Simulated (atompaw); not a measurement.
**Pseudopotential generation for titanium: PAW (atompaw), LDA (PW92)**

Task: generate the file, and judge it by its logarithmic derivatives, its ghosts and its cutoff.

Program: atompaw 4.2.0.5. Reference atom: LDA (PW92), scalar-relativistic, spherical and spin-unpolarised. All values are calculated.

## Step 1: Starting point

Typed settings, in words:

```
element                 : titanium (Ti, Z = 22)
type                    : PAW
frozen core             : [Ar]
valence charge          : 4
reference configuration : 3d2 4s2 4p0
partial waves           : 4s (bound): rc 2.50 bohr; 4s channel at 0.05 Ry: rc 2.50 bohr; 4p (bound, empty): rc 3.00 bohr; 4p channel at 0.65 Ry: rc 3.00 bohr; 3d (bound): rc 3.00 bohr; 3d channel at 0.95 Ry: rc 3.00 bohr
local potential         : troulliermartins scheme with l = 3 at 0.5 Ry, radius 2.25 bohr
core correction         : smooth core density matched at 1.65 bohr
augmentation charge     : besselshape compensation charge, radius 2.15 bohr; PAW radius 3.00 bohr; waves and projectors: custom polynom2 7 10 vanderbiltortho
```

The outer shells as boxes (Hund's rule for the drawing; the calculation is spin-unpolarised):

```
[Ar] core
3d [↑ ][↑ ][  ][  ][  ]
4s [↑↓]
4p [  ][  ][  ]
```

The nodes and maxima of the atom's own shells, from an earlier all-electron run, set the scale for the radii.

All-electron outer shells of the reference configuration (LDA (PW92), scalar-relativistic, ld1.x):

```tsv
shell	level (eV)	outermost node (bohr)	outermost maximum (bohr)
3s	-62.27	0.40	0.87
3p	-38.79	0.37	0.90
4s	-4.59	1.25	2.88
3d	-4.46	–	0.97
4p	-1.54	1.39	3.80
```

## Step 2: Generation

Ti.input reads:

```
Ti 22
LDA-PW scalarrelativistic loggrid 1500 logderivrange -2 5 176
4 4 3 0 0 0
4 1 0
3 2 2
0 0 0
c
c
c
v
c
c
v
v
2
3.00 2.15 2.25 1.65
y
0.05
n
y
0.65
n
y
0.95
n
custom polynom2 7 10 vanderbiltortho besselshape
3 0.5 troulliermartins
2.50
2.50
3.00
3.00
3.00
3.00
PWSCFOUT
UPFDX 0.0125d0 UPFXMIN -7.d0 UPFZMESH 22.d0
END
```

Run with:

```console
atompaw < Ti.input > Ti.log
```

What the program wrote to the file Ti (summary file):

```text
 Completed calculations for Ti (AE)

 Exchange-correlation type: LDA, Perdew-Wang correlation

 Radial integration grid is logarithmic 
 r0 =   3.7230371E-04 h =   8.1906817E-03   n =      1500 rmax =   8.0000000E+01

 Scalar relativistic calculation

 AEatom converged in  33 iterations
   nz     =  22.00
   delta  =       2.470139058980E-17

 All Electron Orbital energies:         
  n  l      occupancy      energy
  1  0      2.0000000E+00 -3.5691377E+02
  2  0      2.0000000E+00 -3.9355911E+01
  3  0      2.0000000E+00 -4.5765700E+00
  4  0      2.0000000E+00 -3.3764006E-01
  2  1      6.0000000E+00 -3.2631242E+01
  3  1      6.0000000E+00 -2.8510215E+00
  4  1      0.0000000E+00 -1.1285562E-01
  3  2      2.0000000E+00 -3.2810977E-01

 Total energy
   Total                    :    -1703.44924618300138

 ---
 Completed calculations for Ti (SC)

 Exchange-correlation type: LDA, Perdew-Wang correlation

 Radial integration grid is logarithmic 
 r0 =   3.7230371E-04 h =   8.1906817E-03   n =      1500 rmax =   8.0000000E+01

 Scalar relativistic calculation

 SCatom converged in   1 iterations
   nz     =  22.00
   delta  =       3.136811910073E-18

 Valence Electron Orbital energies:         
  n  l      occupancy      energy
   4  0      2.0000000E+00 -3.3764006E-01
   4  1      0.0000000E+00 -1.1285562E-01
   3  2      2.0000000E+00 -3.2810977E-01

 Total energy
   Total                    :    -1703.44924618298182
   Valence                  :      -83.32927255377376

 PAW parameters: 
       lmax =            2
         rc =    3.0211434265626753     
        irc =         1100
   rc_shape =    2.1592657774775876     
    rc_vloc =    2.2680503935077647     
    rc_core =    1.6613238130390993     
   Vloc: Norm-conserving Troullier-Martins with l= 3;e=   5.0000E-01
   Projector type: improved polynomial pseudization + Vanderbilt ortho.
   Bessel compensation charge shape zeroed at   2.1593E+00

 Number of basis functions     6
 No.   n  nodes  l      Energy         Cp coeff         Occ
  1    4    3    0   -0.3376401E+00  0.1051824E+04  0.2000000E+01
  2  999    4    0    0.5000000E-01  0.1583552E+03  0.0000000E+00
  3    4    2    1   -0.1128556E+00  0.3142846E+03  0.0000000E+00
  4  999    3    1    0.6500000E+00  0.2137364E+02  0.0000000E+00
  5    3    0    2   -0.3281098E+00  0.1950554E+02  0.2000000E+01
  6  999    1    2    0.9500000E+00 -0.7277621E+01  0.0000000E+00

 Eigenvalues of overlap operator (in the basis of projectors):
    1        4.93166059E-01
    2        6.42889630E-01
    3        1.86499512E+00
    4        1.36416264E+03
    5        3.47154391E+03
    6        1.22128600E+05

 Orbital leakage outside PAW augmentation regions
   orb  is_core?  %out_of_sphere
   1 0    T          -0.00
   2 0    T           0.00
   3 0    T           0.03
   4 0    F          59.32
   2 1    T           0.00
   3 1    T           0.17
   4 1    F          82.84
   3 2    F           8.56

 Summary of PAW energies
   Total valence energy     :    -83.32928593021420
   Smooth energy            :      0.12048322184761
   One center               :    -83.44976915206180
   Smooth kinetic           :      1.04890311579847
   Vloc energy              :     -0.15455373132661
   Smooth exch-corr         :     -6.26741725205323
   One-center xc            :    -73.80779080884361
```

It took 3.5 s on 1 thread, shared host.

All-electron and pseudo partial waves u(r) = r·R(r), from the program's wave files:

| r (bohr) | 3d AE | 3d PS |
| --- | --- | --- |
| 0.115 | 0.0437 | 0.0001 |
| 0.231 | 0.1851 | 0.0006 |
| 0.346 | 0.3550 | 0.0020 |
| 0.462 | 0.5079 | 0.0046 |
| 0.577 | 0.6233 | 0.0090 |
| 0.692 | 0.7009 | 0.0155 |
| 0.808 | 0.7458 | 0.0245 |
| 0.923 | 0.7644 | 0.0363 |
| 1.038 | 0.7642 | 0.0511 |
| 1.154 | 0.7507 | 0.0693 |
| 1.269 | 0.7287 | 0.0907 |
| 1.385 | 0.7009 | 0.1156 |
| 1.500 | 0.6701 | 0.1434 |
| 1.615 | 0.6378 | 0.1737 |
| 1.731 | 0.6046 | 0.2061 |
| 1.846 | 0.5720 | 0.2391 |
| 1.962 | 0.5399 | 0.2719 |
| 2.077 | 0.5091 | 0.3023 |
| 2.192 | 0.4796 | 0.3287 |
| 2.308 | 0.4513 | 0.3494 |
| 2.423 | 0.4247 | 0.3623 |
| 2.538 | 0.3995 | 0.3665 |
| 2.654 | 0.3754 | 0.3617 |
| 2.769 | 0.3529 | 0.3490 |
| 2.885 | 0.3314 | 0.3310 |
| 3.000 | 0.3114 | 0.3114 |

## Step 3: Logarithmic derivatives

Taken from the files of the generation run. The phase is arctan(r·u′/u) with u = r·R, unwrapped, with energies in Ry. A pole is an energy at which the radial function vanishes at the test radius. The pseudo phase is shifted by a multiple of π to meet the all-electron one at the reference energy. Levels narrower than the energy grid can be missing from the poles. Where the grid stepped over a known ghost or core level, its pole and its step of π were put in at the level's energy. The last column is the largest difference on the grid between −1 and +1 Ry.

| channel | radius (bohr) | reference (Ry) | poles AE | poles PS | energies with phases within 0.05 rad (Ry) | largest difference near zero (rad) |
| --- | --- | --- | --- | --- | --- | --- |
| s | 3.02 | -0.34 | 1.17 | -0.59, 1.17 | -0.6 to 3.7 | 3.140 |
| p | 3.02 | -0.11 | 1.93 | 1.86, 3.17 | below 2.3 | 0.001 |
| d | 3.02 | -0.33 | -0.17, 3.20 | -0.17, 4.09 | below 1.6 | 0.015 |

Phases (rad) along the scan:

| E (Ry) | s AE | s PS | d AE | d PS |
| --- | --- | --- | --- | --- |
| -2.00 | 1.277 | 4.418 | 1.335 | 1.344 |
| -1.52 | 1.203 | 4.344 | 1.297 | 1.307 |
| -1.04 | 1.043 | 4.184 | 1.224 | 1.235 |
| -0.56 | 0.499 | 0.502 | 0.892 | 0.907 |
| -0.08 | -0.891 | -0.891 | -1.678 | -1.673 |
| 0.40 | -1.363 | -1.363 | -1.934 | -1.929 |
| 0.88 | -1.516 | -1.516 | -2.300 | -2.299 |
| 1.36 | -1.601 | -1.600 | -3.514 | -3.478 |
| 1.84 | -1.666 | -1.664 | -4.326 | -4.276 |
| 2.32 | -1.735 | -1.731 | -4.552 | -4.500 |
| 2.80 | -1.831 | -1.823 | -4.655 | -4.598 |
| 3.28 | -2.023 | -2.004 | -4.723 | -4.654 |
| 3.76 | -2.669 | -2.615 | -4.779 | -4.692 |
| 4.24 | -3.970 | -3.973 | -4.841 | -4.721 |
| 4.72 | -4.383 | -4.403 | -4.930 | -4.745 |

## Step 4: Plane-wave convergence, by spherical Bessel functions

This step uses the generator's waves and projectors in a separate script. Basis: spherical Bessel functions vanishing at 20 bohr, q² up to the cutoff; potential fixed at the reference.

All-electron valence levels (Ry): 4s -0.3376, 4p -0.1129, 3d -0.3281. The lowest levels of each channel (Ry) by cutoff; the last column sums, over occupied levels, occupation times the distance from the level at 400 Ry. A positive value is a state of the box, at any cutoff.

| cutoff (Ry) | s #1 | s #2 | p #1 | d #1 | f #1 | Σ f·Δε (mRy) |
| --- | --- | --- | --- | --- | --- | --- |
| 8 | -0.3375 | 0.0038 | -0.1128 | -0.3167 | 0.1060 | 23.1 |
| 12 | -0.3375 | -0.3050 | -0.1128 | -0.3261 | 0.1060 | 4.2 |
| 15 | -0.4642 | -0.3375 | -0.1128 | -0.3265 | 0.1060 | 3.4 |
| 21 | -0.5806 | -0.3376 | -0.1128 | -0.3275 | 0.1060 | 1.2 |
| 25 | -0.5854 | -0.3376 | -0.1128 | -0.3277 | 0.1060 | 0.8 |
| 35 | -0.5863 | -0.3376 | -0.1129 | -0.3280 | 0.1060 | 0.3 |
| 400 | -0.5868 | -0.3376 | -0.1129 | -0.3281 | 0.1060 | 0.0 |

The sum stays within 10 mRy from 12 Ry and within 1 mRy from 25 Ry. The sum leaves out empty levels, which can need more. Ghost test: ghost state, bound below the all-electron valence or empty levels of the same l: s at -8.0 eV.

## Step 5: Summary of results

```
                                                quantity                     value
               cutoffs for 10 and 1 mRy, occupied levels           12 Ry and 25 Ry
                                            bound ghosts             s at -7.98 eV
largest phase difference near zero energy, channels read                 3.140 rad
         lowest eigenvalue of the overlap (Bessel basis)                 0.483 (s)
        share of valence orbitals outside the PAW sphere  4s 59 %, 4p 83 %, 3d 9 %
                                                UPF file                   written
```

What this shows: It has a bound ghost (s), which would be filled ahead of the true valence states and rules the file out. It counts as soft, with 12 Ry needed at the looser tolerance. The slowest level is 3d: taken alone it needs 21 Ry to come within 1 mRy, against 6 Ry or less for 4s. Near zero energy the largest phase difference is 3.14 rad, in the s channel. The pseudo curves have a pole that the atom lacks: s at -0.59 Ry.
